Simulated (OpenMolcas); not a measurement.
# A workflow on Si

Aim: a series of 9 runs (ROHF/cc-pVDZ, CASSCF(4,4)/cc-pVDZ, CASPT2(4,4)/cc-pVDZ, CASPT2[IPEA 0](4,4)/cc-pVDZ, SC-NEVPT2(4,4)/cc-pVDZ, PC-NEVPT2(4,4)/cc-pVDZ, MC-PDFT[tPBE](4,4)/cc-pVDZ, MC-PDFT[ftPBE](4,4)/cc-pVDZ, and more) of Si. 

Program for the calculation: OpenMolcas 26.06.

88 further runs of the same task are left out: 88 set aside as unsound or not needed.

## Step 1: A single-point energy at ROHF/cc-pVDZ (run 1)

Contents of struct.xyz:

```xyz
1

Si     0.000000     0.000000     0.000000
```

Contents of step1.inp:

```
* Si Hartree-Fock
&GATEWAY
BasLib = $CurrDir
Coord = struct.xyz
Basis = cc-pVDZ
Group = NoSym
&SEWARD
&SCF
UHF
Spin = 3
PrOrbitals = 1 2
&RASSCF
FileOrb = $Project.UnaOrb
Spin = 3
Nactel = 2 0 0
Inactive = 6
Ras2 = 2
OutOrbitals = Canonical
OrbListing = Nothing
```

The basis set cc-pVDZ is read from a file made from the Basis Set Exchange's data (not shown).

The run is started by

```
export MOLCAS_MEM=1860
pymolcas step1.inp > step1.log
```

The program printed:

```text
--- Start Module: gateway ---
[...]
--- Stop Module: gateway /rc=_RC_ALL_IS_WELL_ ---
[...]
      Basis functions           18
[...]
--- Start Module: scf ---
[...]
       Convergence after  19 Iterations
[...]
::    Total SCF energy                               -288.8500765667
[...]
      Total spin, S                                     1.0036455506
[...]
--- Stop Module: scf /rc=_RC_ALL_IS_WELL_ ---
--- Start Module: rasscf ---
[...]
      Number of active orbitals                  2
[...]
      Spin quantum number                      1.0
[...]
      Active orbitals                            2
[...]
      Number of CSFs                             1
[...]
      Number of root(s) required                 1
[...]
      Convergence after  7 iterations
[...]
      printout of CI-coefficients larger than  0.05 for root  1
      energy=    -288.846437
      conf/sym  11     Coeff  Weight
             1  uu   1.00000 1.00000
      Natural orbitals and occupation numbers for root  1
      sym 1:   1.000000   1.000000
      ************************************************************************************************************************
      *                                                    Final results                                                     *
[...]
::    RASSCF root number  1 Total energy:   -288.84643692
[...]
      Total electronic charge=   14.000000
      Total            charge=   -0.000000
[...]
      Dipole Moment (debye):
      Origin of the operator (angstrom)=    0.0000    0.0000    0.0000
                   X= -3.1328E-13               Y=  6.8560E-14               Z=  1.2440E-13           Total=  3.4398E-13
      Quadrupole Moment (debye*angstrom):
[...]
--- Stop Module: rasscf /rc=_RC_ALL_IS_WELL_ ---
[...]
```

Run time: 2.4 s. Hardware: 1 thread of Intel Xeon Platinum 8375C at 2.90GHz (Ice Lake), shared host; peak memory 0.37 GiB.

## Step 2: The Si atom: the energy at CASSCF(4,4)/cc-pVDZ (run 2)

struct.xyz is that of step 1.

Contents of step2.inp:

```
* Si CASSCF
>>> EXPORT MOLCAS_PRINT=2

&GATEWAY
  BasLib
  $CurrDir
  Coord
  struct.xyz
  Basis
  cc-pVDZ
  Group
  NoSym

&SEWARD

&RASSCF
  FileOrb
  $CurrDir/step1.RasOrb
  Spin
  3
  Nactel
  4 0 0
  Inactive
  5
  Ras2
  4
  OrbListing
  Nothing
```

The basis set cc-pVDZ is read from a file made from the Basis Set Exchange's data (not shown).

Run the same way, it converges to -288.85968 Eh (log not shown).

Run 3 isn't shown in full; the table further down has it.

## Step 3: The Si atom: the energy at CASPT2[IPEA 0](4,4)/cc-pVDZ (run 4)

struct.xyz is that of step 2.

Contents of step4.inp:

```
* Si CASPT2
>>> EXPORT MOLCAS_PRINT=2

&GATEWAY
  BasLib=$CurrDir
  Coord=struct.xyz
  Basis=cc-pVDZ
  Group=NoSym

&SEWARD

&RASSCF
  FileOrb=$CurrDir/step2.RasOrb
  Spin=3
  Nactel=4 0 0
  Inactive=5
  Ras2=4
  OrbListing=Nothing

&CASPT2
  IPEA=0
  Imaginary=0.1
  Frozen=5
```

The basis set cc-pVDZ is read from a file made from the Basis Set Exchange's data (not shown).

Run the same way, it converges to -288.90568 Eh (log not shown).

Runs 5 to 8 aren't shown in full; the table further down has their settings and results.

## Step 4: The Si atom: a single-point energy at MRCI(4,4)/cc-pVDZ (run 9)

struct.xyz is that of step 3.

Contents of step9.inp:

```
&gateway
baslib=$CurrDir
coord=struct.xyz
basis=cc-pVDZ
group=NoSym
&seward
&rasscf
fileorb=$CurrDir/step2.RasOrb
spin=3
nactel=4 0 0
inactive=5
ras2=4
orblisting=Nothing
&motra
lumorb
frozen=5
&guga
electrons=4
spin=3
inactive=0
active=4
ciall=1
&mrci
sdci
```

The basis set cc-pVDZ is read from a file made from the Basis Set Exchange's data (not shown).

Run the same way, it converges to -288.91462 Eh (log not shown).

## Step 5: Overview of the runs

| run | level | active rule | inactive | energy (Eh) | dipole moment (D) of the reference | wall time |
| --- | --- | --- | --- | --- | --- | --- |
| 1 | ROHF/cc-pVDZ | – | – | -288.846437 | 0.00 | 2.4 s |
| 2 | CASSCF(4,4)/cc-pVDZ | full valence | 5 | -288.859676 | 0.00 | 1.7 s |
| 3 | CASPT2(4,4)/cc-pVDZ | full valence | 5 | -288.897904 | 0.00 | 1.7 s |
| 4 | CASPT2[IPEA 0](4,4)/cc-pVDZ | full valence | 5 | -288.905684 | 0.00 | 1.7 s |
| 5 | SC-NEVPT2(4,4)/cc-pVDZ | full valence | 5 | -288.900983 | 0.00 | 1.7 s |
| 6 | PC-NEVPT2(4,4)/cc-pVDZ | full valence | 5 | -288.901135 | 0.00 | 1.7 s |
| 7 | MC-PDFT[tPBE](4,4)/cc-pVDZ | full valence | 5 | -289.213454 | 0.00 | 1.8 s |
| 8 | MC-PDFT[ftPBE](4,4)/cc-pVDZ | full valence | 5 | -289.278672 | 0.00 | 1.8 s |
| 9 | MRCI(4,4)/cc-pVDZ | full valence | 5 | -288.914623 | 0.00 | 1.8 s |

## Step 6: Outcome

```
                                      quantity          value
                  Si atom, run 9: total energy  -288.91462 Eh
Si atom, run 9: dipole moment (CASSCF density)         0.00 D
```

**Reading.** Below the ROHF energy at the same shape and in the same basis (cc-pVDZ): CASSCF(4,4) -13.2 mEh; CASPT2(4,4) -51.5 mEh; CASPT2[IPEA 0](4,4) -59.2 mEh; SC-NEVPT2(4,4) -54.5 mEh; PC-NEVPT2(4,4) -54.7 mEh; MRCI(4,4) -68.2 mEh. Active-space methods hold only the correlation inside their space unless a perturbation or CI step follows. All runs together took 16 s, the longest 2.4 s.
